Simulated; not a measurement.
# Ge (diamond type): how the settings move a relaxation

Question: which choices in the input matter for Ge (diamond type)?

Method: reference: DFT, PBE, PAW with the program's default frozen-core files, scalar-relativistic.

## (1) The starting structure

Symmetry: Fd-3m, No. 227, cubic system. Conventional cell: a = 5.772 Å, b = 5.772 Å, c = 5.772 Å, α = 90.00°, β = 90.00°, γ = 90.00°. Around Ge (site symmetry -43m) lie 4 Ge at 2.50 Å.

As a file:

```cif
data_structure
_symmetry_space_group_name_H-M 'Fd-3m:1'
_symmetry_Int_Tables_number 227
_cell_length_a 5.7720
_cell_length_b 5.7720
_cell_length_c 5.7720
_cell_angle_alpha 90.000
_cell_angle_beta 90.000
_cell_angle_gamma 90.000
_cell_volume 192.30
loop_
_atom_site_label
_atom_site_type_symbol
_atom_site_symmetry_multiplicity
_atom_site_Wyckoff_symbol
_atom_site_fract_x
_atom_site_fract_y
_atom_site_fract_z
_atom_site_occupancy
Ge1 Ge 8 b 0.00000 0.50000 0.00000 1
```

## (2) Reference

input.yaml reads:

```yaml
crystal:
  lattice:
    - [0.0, 2.8859806916, 2.8859806916]
    - [2.8859806916, 0.0, 2.8859806916]
    - [2.8859806916, 2.8859806916, 0.0]
  atoms:
    - { symbol: Ge, position: [-0.125, -0.125, -0.125] }
    - { symbol: Ge, position: [0.125, 0.125, 0.125] }
kpoints:
  mp_grid: { grid: [10, 10, 10] }
scf:
  occupations: { method: fermi_dirac, width: 0.02 }
hamiltonian:
  xc: pbe
  pseudopotentials: { kind: paw }
output:
  forces: true
  stress: true
  write_density: true
  write_potential: true
  elf: true
  volumetric_format: npy
relax:
  f_tol: 0.005
  max_steps: 40
  cell: {}
```

Run with:

```
$ dft run input.yaml --threads 3 --pin off --max-ram 8192MiB --backend cpu --events-out ev --progress --plain --runs-dir out
```

The main lines of its log:

```text
[...]
Basis set: ecut = 420 eV, 941 PW (Γ), exchange–correlation on 60×60×60 points (8 copies of the dense FFT grid, shifted against one another)
[...]
k-points: 47 of 1000
[...]
SCF iter   1: F=—  HF=-8589.964669 eV  |F-HF|=—  |Δ(HF+E_count)|=         —  Δρ=1.65e-3  dr2=1.65e-3  ethr=1.77e-3  ⟨swp⟩=6.0  Hψ=3930  notcnv=0
preconditioner: auto → none  [insulator: Δε(μ)=0.213 eV  Ē_g=23.200 eV  σ=0.020 eV  W_gap=0.68  n_scr=14 (ndim 8)  ℏωp=28.3 eV  f_vac=0.091  D(μ)=0.14/eV (n_scr^D=0)  ε∞_Penn≈2.5]
SCF iter   2: F=—  HF=-8589.964447 eV  |F-HF|=—  |Δ(HF+E_count)|=   2.22e-4  Δρ=8.79e-4  dr2=3.03e-4  ethr=5.89e-6  ⟨swp⟩=2.0  Hψ=2022  notcnv=0
[...]
relax step   1: F+E_penalty+E_count = -8589.96454226 eV  Δ(F+E_penalty+E_count) = +0.000e0 eV  max|allowed force component| = 1.388e-17 eV/Å  Δτ_max = 0.0000 Å  P = -0.332 GPa  Ω = 48.074 Å³  (6 SCF iters, dr2 threshold 1.00e-7 eV, accepted)
[...]
relax step   2: F+E_penalty+E_count = -8589.96485581 eV  Δ(F+E_penalty+E_count) = -3.136e-4 eV  max|allowed force component| = 4.915e-17 eV/Å  Δτ_max = 0.0000 Å  P = -0.055 GPa  Ω = 47.845 Å³  energy of the carried Pulay correction = +3.575e-5 eV  (3 SCF iters
[...]
relax step   3: F+E_penalty+E_count = -8589.96487086 eV  Δ(F+E_penalty+E_count) = -1.504e-5 eV  max|allowed force component| = 4.915e-17 eV/Å  Δτ_max = 0.0000 Å  P = +0.000 GPa  Ω = 47.799 Å³  energy of the carried Pulay correction = +4.285e-5 eV  (4 SCF iters
[...]
SCF iter   3: F=—  HF=-8589.964826 eV  |F-HF|=—  |Δ(HF+E_count)|=   1.86e-9  Δρ=4.76e-7  dr2=4.05e-11  ethr=2.87e-12  ⟨swp⟩=2.0  Hψ=1429  notcnv=0
SCF iter   4: F=-8589.964826 eV  HF=-8589.964826 eV  |F-HF|=5.46e-12  |Δ(HF+E_count)|=  8.19e-11  Δρ=4.41e-8  dr2=7.25e-13  ethr=1.00e-12  ⟨swp⟩=5.0  Hψ=3202  notcnv=0
[...]
relax step   4: F+E_penalty+E_count = -8589.96482638 eV  Δ(F+E_penalty+E_count) = +4.448e-5 eV  max|allowed force component| = 5.378e-17 eV/Å  Δτ_max = 0.0000 Å  P = +0.000 GPa  Ω = 47.799 Å³  stress off target by 2.80e-4 GPa  SCF on the basis re-selected at t
[...]
SCF converged after 4 iterations
Free energy (F): -8589.964826 eV
[...]
E sigma→0 (E₀):  -8589.964743 eV
[...]
Fermi energy:    7.869206 eV
[...]
  P = ⅓ Tr σ = 0.0003 GPa (0.003 kbar)
[...]
--- Relaxed structure (3 steps of the walk, 3 accepted, 1 SCFs on fresh bases) ---
[...]
```

Wall time 3 s (3 threads of Arm Neoverse V1, shared host); peak memory 0.35 GiB.

## (3) Changed: occupations.method gaussian, occupations.width 0.001, xc revpbe

input.yaml, as its differences from that of step 2:

```diff
@@ -11,5 +11,5 @@
 scf:
-  occupations: { method: fermi_dirac, width: 0.02 }
+  occupations: { method: gaussian, width: 0.001 }
 hamiltonian:
-  xc: pbe
+  xc: revpbe
   pseudopotentials: { kind: paw }
@@ -18,6 +18,2 @@
   stress: true
-  write_density: true
-  write_potential: true
-  elf: true
-  volumetric_format: npy
 relax:
```

Run with:

```
$ dft run input.yaml --threads 3 --pin off --max-ram 8192MiB --backend cpu --events-out ev --progress --plain --runs-dir out
```

What it wrote, cut to the lines that bear on the results:

```text
[...]
Pseudopotentials: kind: paw
Pseudopotential: Ge, paw, valence charge 14, recommended cutoff 420 eV (normal)
Functional definition: revPBE
[...]
Crystal: 2 atoms, lattice volume = 48.074 Å³
Basis set: ecut = 420 eV, 941 PW (Γ), exchange–correlation on 60×60×60 points (8 copies of the dense FFT grid, shifted against one another)
Bands: 18, of which v1, the nominal top of the filled ones, is band 14 counted from 1 (13 counted from 0)
Symmetry: 48 space group operations
Space group: Fd-3m (ITA 227), of the structure as read, at distance tolerance 3.6e-5 Å
k-points: 47 of 1000
[...]
SCF iter   1: F=—  HF=-8598.130420 eV  |F-HF|=—  |Δ(HF+E_count)|=         —  Δρ=1.88e-3  dr2=1.25e-3  ethr=1.77e-3  ⟨swp⟩=6.0  Hψ=3955  notcnv=0
[...]
relax step   1: F+E_penalty+E_count = -8598.12987051 eV  Δ(F+E_penalty+E_count) = +0.000e0 eV  max|allowed force component| = 1.156e-17 eV/Å  Δτ_max = 0.0000 Å  P = +0.841 GPa  Ω = 48.074 Å³  (6 SCF iters, dr2 threshold 1.00e-7 eV, accepted)
[...]
relax step   3: F+E_penalty+E_count = -8598.13157909 eV  Δ(F+E_penalty+E_count) = -3.212e-5 eV  max|allowed force component| = 5.089e-17 eV/Å  Δτ_max = 0.0000 Å  P = +0.003 GPa  Ω = 48.773 Å³  energy of the carried Pulay correction = -1.066e-4 eV  (4 SCF iters, dr2 threshold 4.62e-8 eV, accepted)
[...]
relax step   4: F+E_penalty+E_count = -8598.13168890 eV  Δ(F+E_penalty+E_count) = -1.098e-4 eV  max|allowed force component| = 6.939e-17 eV/Å  Δτ_max = 0.0000 Å  P = +0.004 GPa  Ω = 48.773 Å³  stress off target by 4.41e-3 GPa  SCF on the basis re-selected at this cell (its energy is not [...]
SCF converged after 5 iterations
Free energy (F): -8598.131689 eV
[...]
E sigma→0 (E₀):  -8598.131688 eV
Entropy (-TS):   -0.000002 eV (-0.001 meV/atom)
Fermi energy:    7.706967 eV
[...]
--- Forces (eV/Å), atoms counted from 1 ---
  atom   1  Ge     0.00000000     0.00000000    -0.00000000
  atom   2  Ge    -0.00000000    -0.00000000    -0.00000000
[...]
--- Stress (GPa, compression-positive) ---
        0.004408      -0.000000      -0.000000
       -0.000000       0.004408      -0.000000
       -0.000000      -0.000000       0.004408
  P = ⅓ Tr σ = 0.0044 GPa (0.044 kbar)
--- Relaxed structure (3 steps of the walk, 3 accepted, 1 SCFs on fresh bases) ---
  F+E_penalty+E_count = -8598.13168890 eV   max|allowed force component| = 6.939e-17 eV/Å   (the final SCF, on the basis selected at the relaxed cell)
  cell:  # Å, volume = 48.7729 Å³
    - [-3.7180292802535004e-34, 2.8998981996977484, 2.8998981996977484]
    - [2.8998981996977484, -4.745065205634018e-34, 2.8998981996977484]
    - [2.8998981996977484, 2.8998981996977484, -2.7944930992911747e-34]
  atoms:
    - { symbol: Ge, position: [-0.125, -0.125, -0.125] }
    - { symbol: Ge, position: [0.125, 0.125, 0.125] }
```

It took 2.9 s on 3 threads of Arm Neoverse V1, shared host; peak memory 0.35 GiB.

A change of functional puts the total energy on another scale; the final volume goes from 47.80 to 48.77 Å³. The smearing changed too.

## (4) All runs together

| run | ending | energy change | pressure (GPa) | gap (eV) | force (eV/Å) | cycles | time |
| --- | --- | --- | --- | --- | --- | --- | --- |
| reference | converged | - | 0.0 | 0.00 | 0.00 | 17 | 3 s |
| 1: occupations.method gaussian, occupations.width 0.001, xc revpbe | converged | not comparable | 0.0 | 0.00 | 0.00 | - | 2.9 s |

Times don't compare one to one where runs were asked for different outputs or read a saved state (see the inputs); cycles may leave out searches for a lower state.

What this shows: After a change of functional the difference of the totals has no physical meaning; the final volume goes from 47.80 to 48.77 Å³. The smearing changed too.
